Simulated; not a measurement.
# LuAlP2: a single-point run

Aim: a sound single-point run of LuAlP2. The structure is shown as the input types it. The cell is built on a prototype (ordering on rocksalt) and needn't be the phase found in nature.

Method: density functional or hybrid calculation with the settings of its input, plane waves (as first typed).

3 further runs of the same task are left out: 1 for a known fault of the program, 2 that didn't finish.

## 1. The structure to begin with

The structure is tetragonal, space group P4/mmm (No. 123). Conventional cell: a = 3.755 Å, b = 3.755 Å, c = 5.432 Å, α = 90.00°, β = 90.00°, γ = 90.00°. Al (site symmetry 4/mmm) has 6 P at 2.66 to 2.72 Å as nearest neighbours. Around P (site symmetry 4/mmm) lie 4 Lu at 2.66 Å and 2 Al at 2.72 Å. Lu (site symmetry 4/mmm) is surrounded by 6 P at 2.66 to 2.72 Å. Around P (site symmetry 4/mmm) lie 4 Al at 2.66 Å and 2 Lu at 2.72 Å.

As a file:

```
CELL_PARAMETERS angstrom
3.75511 0.00000 0.00000
0.00000 3.75511 0.00000
0.00000 0.00000 5.43229
ATOMIC_POSITIONS crystal
Al 0.00000 0.00000 0.00000
P 0.00000 0.00000 0.50000
Lu 0.50000 0.50000 0.50000
P 0.50000 0.50000 0.00000
```

## 2. The run

Contents of input.yaml:

```yaml
crystal:
  lattice:
    - [3.7551134063, 0.0, 0.0]
    - [0.0, 3.7551134063, 0.0]
    - [0.0, 0.0, 5.4322892763]
  atoms:
    - { symbol: Al, position: [0.0, 0.0, 0.0] }
    - { symbol: P, position: [0.0, 0.0, 0.5] }
    - { symbol: Lu, position: [0.5, 0.5, 0.5] }
    - { symbol: P, position: [0.5, 0.5, 0.0] }
kpoints:
  mp_grid: { grid: [4, 4, 2] }
hamiltonian:
  xc: hse06
scf:
  occupations: { method: fermi_dirac, width: 0.02 }
  n_extra_bands: 5
  max_iter: 57
output:
  forces: true
  stress: true
  eigenvalues: true
basis:
  ecutrho_ratio: 2
```

Launch:

```
> dft run input.yaml --threads 4 --pin off --max-ram 3686MiB --backend cpu --events-out ev --progress --plain --runs-dir out
```

**Question.** How will this run end, and is anything wrong with its input?

The program finished normally, with warnings (cutoff below recommended, filled band counts differ across k points, stress exchange threshold loose). Its log warns: «basis.ecutrho_ratio = 2 (ecutrho = 840 eV) is below the records' recommended 1680 eV»

The suspect setting: basis.ecutrho_ratio is 2. The grid or cutoff for the density and potential is too coarse for the wavefunction basis: a density holds Fourier components up to twice the waves' wavevector.

To check: delete basis.ecutrho_ratio (the default then holds).

Of two timed runs behind this (inputs of 4 atoms), the shorter took 9.4 s of wall time and the longer 9.7 s, on 4 threads (processor not recorded). For example: HSE06 single point, 9.4 s. The program was a development build.
